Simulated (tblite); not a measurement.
**[Cu2F4]+ at GFN2-xTB**

We compute a structure relaxation of [Cu2F4]+. The job is set up through a Python script.

Program for the calculation: tblite 0.8.0.

7 further runs of the same task are left out: 1 that didn't finish, 6 set aside as unsound or not needed.

**1. Starting point**

[Cu2F4]+: 6 atoms, total charge +1, spin state doublet. The shape comes from GFN2-xTB, which is rough for such elements, and wasn't checked as a minimum. That shape belongs to the parent species and isn't relaxed for this state. The run starts from this shape.

Bond lengths: Cu1–F2 1.699 Å, Cu1–F3 2.093 Å, F3–Cu4 1.812 Å, Cu4–F5 1.699 Å, Cu1–F6 1.812 Å, Cu4–F6 2.090 Å. Angles: F2–Cu1–F3 119.2°, F2–Cu1–F6 166.1°, F3–Cu1–F6 74.7°, Cu1–F3–Cu4 105.2°, F3–Cu4–F5 166.1°, F3–Cu4–F6 74.7°, F5–Cu4–F6 119.1°, Cu1–F6–Cu4 105.3°.

**2. A geometry optimisation at GFN2-xTB**

job.py reads:

```python
# GFN2-xTB geometry optimisation
import json
import numpy as np
from tblite.interface import Calculator
from tblite.interface import symbols_to_numbers
from scipy.optimize import minimize

geometry = """
Cu     1.166880     0.627670    -0.811340
F      1.984880     1.005540    -2.252210
F     -0.670800    -0.368470    -0.911900
Cu    -1.170430    -0.620820     0.811060
F     -1.956240    -1.053580     2.254370
F      0.645700     0.409670     0.910010
"""
lines = [l.split() for l in geometry.strip().splitlines()]
symbols = [l[0] for l in lines]
numbers = np.array(symbols_to_numbers(symbols))
positions = np.array([l[1:4] for l in lines], float) / 0.5291772

tb = Calculator("GFN2-xTB", numbers, positions, charge=1, uhf=1)
tb.set("verbosity", 0)
last, frames, energies, grads = [None], [], [], []

def fun(x):
    tb.update(x.reshape(-1, 3))
    last[0] = tb.singlepoint(last[0])
    return float(last[0].get('energy')), last[0].get('gradient').ravel()

def show(x):
    e, g = fun(x)
    frames.append(x.reshape(-1, 3).tolist())
    energies.append(e)
    grads.append(g.reshape(-1, 3).tolist())
    print(f"{len(energies) - 1:4d} {e:16.9f} {np.abs(g).max():12.3e} {np.linalg.norm(g):12.3e}")

print("step      energy/Eh       max grad     grad norm")
show(positions.ravel())
opt = minimize(fun, positions.ravel(), jac=True, method="CG", callback=show, options={"gtol": 0.001, "maxiter": 200})
print("converged:", opt.success, "-", opt.message)
fun(opt.x)
res = last[0]
final = opt.x.reshape(-1, 3)
print("final geometry (angstrom)")
for s, p in zip(symbols, final * 0.529177210903):
    print(f"{s:<2} {p[0]:12.6f} {p[1]:12.6f} {p[2]:12.6f}")
print(f"Total energy: {res.get('energy') * 627.5095:.8f} kcal/mol")
eps = np.atleast_2d(res.get("orbital-energies")) * 27.211386
occ = np.atleast_2d(res.get("orbital-occupations"))
filled = occ.sum(axis=0) if eps.shape[0] == 1 else occ[0]
homo = np.nonzero(filled > 0.5)[0].max()
print("  MO   occupation   energy/eV")
for i in range(max(0, homo - 4), min(eps.shape[1], homo + 5)):
    print(f"{i + 1:4d} {filled[i]:10.4f} {eps[0, i]:12.4f}")
mu = res.get("dipole") * 2.541746
print(f"|mu|: {np.linalg.norm(mu):.4f} D, components " + " ".join(f"{c:.4f}" for c in mu))
q = res.get("charges")
print("Charges:", " ".join(f"{s}{i + 1}={c:+.4f}" for i, (s, c) in enumerate(zip(symbols, q))))
out = {k: np.asarray(res.get(k)).tolist() for k in ("energy", "gradient", "charges", "dipole", "orbital-energies", "orbital-occupations")}
out.update(symbols=symbols, positions=(positions * 0.529177210903).tolist(), final=final.tolist(), frames=frames, step_energies=energies, grads=grads, success=bool(opt.success))
json.dump(out, open("results.json", "w"))
```

The run is started by

```console
$ python job.py
```

Output:

```text
step      energy/Eh       max grad     grad norm
   0    -26.245101273    9.501e-03    1.997e-02
   1    -26.246759130    6.817e-03    1.723e-02
   2    -26.247103171    5.942e-03    1.019e-02
   3    -26.247546626    3.844e-03    6.231e-03
   4    -26.247605705    1.667e-03    4.080e-03
   5    -26.247700983    1.048e-03    1.569e-03
   6    -26.247715038    1.299e-03    2.381e-03
   7    -26.247728763    5.527e-04    1.362e-03
converged: True - Optimization terminated successfully.
final geometry (angstrom)
Cu     1.230213     0.663180    -0.743064
F      1.924976     0.979620    -2.249305
F     -0.667877    -0.371805    -0.897692
Cu    -1.232088    -0.659055     0.742814
F     -1.902141    -1.016133     2.251124
F      0.646907     0.404203     0.896114
Total energy: -16470.69915312 kcal/mol
  MO   occupation   energy/eV
  21     2.0000     -19.3215
  22     2.0000     -19.3101
  23     2.0000     -19.2648
  24     1.9999     -19.2308
  25     0.9923     -18.7540
  26     0.0078     -18.5035
  27     0.0000      -7.7867
  28     0.0000      -7.5167
  29     0.0000      -6.1047
|mu|: 0.0163 D, components -0.0119 0.0111 0.0016
Charges: Cu1=+0.9997 F2=-0.1945 F3=-0.3053 Cu4=+1.0001 F5=-0.1945 F6=-0.3055
```

Wall time 0.75 s (1 thread of AMD EPYC 7R13 (Zen 3), shared host).

Step by step:

```tsv
step	energy from the first frame kept (eV)	largest force (eV/Å)
0	0.0000	0.5031
1	-0.0451	0.4834
2	-0.0545	0.3180
3	-0.0665	0.1982
4	-0.0681	0.1254
5	-0.0707	0.0543
6	-0.0711	0.0826
7	-0.0715	0.0365
```

After the run. Bond lengths: Cu1–F2 1.689 Å, Cu1–F3 2.167 Å, F3–Cu4 1.758 Å, Cu4–F5 1.689 Å, Cu1–F6 1.759 Å, Cu4–F6 2.164 Å. Angles: F2–Cu1–F3 112.7°, F2–Cu1–F6 174.4°, F3–Cu1–F6 72.9°, Cu1–F3–Cu4 107.0°, F3–Cu4–F5 174.4°, F3–Cu4–F6 73.0°, F5–Cu4–F6 112.6°, Cu1–F6–Cu4 107.1°.

**3. What came out**

Level: GFN2-xTB.

| quantity | value |
| --- | --- |
| total energy at the end | -26.24773 Eh |
| HOMO energy (as the program lists it) | -18.75 eV |
| LUMO energy (as the program lists it) | -18.50 eV |

**Reading.** At the final geometry: Bond lengths: Cu1–F2 1.689 Å, Cu1–F3 2.167 Å, F3–Cu4 1.758 Å, Cu4–F5 1.689 Å, Cu1–F6 1.759 Å, Cu4–F6 2.164 Å. Angles: F2–Cu1–F3 112.7°, F2–Cu1–F6 174.4°, F3–Cu1–F6 72.9°, Cu1–F3–Cu4 107.0°, F3–Cu4–F5 174.4°, F3–Cu4–F6 73.0°, F5–Cu4–F6 112.6°, Cu1–F6–Cu4 107.1°. The optimisation took 7 steps and changed the energy by -0.071 eV. Mulliken charges run from -0.31 on F6 to +1.00 on Cu4.
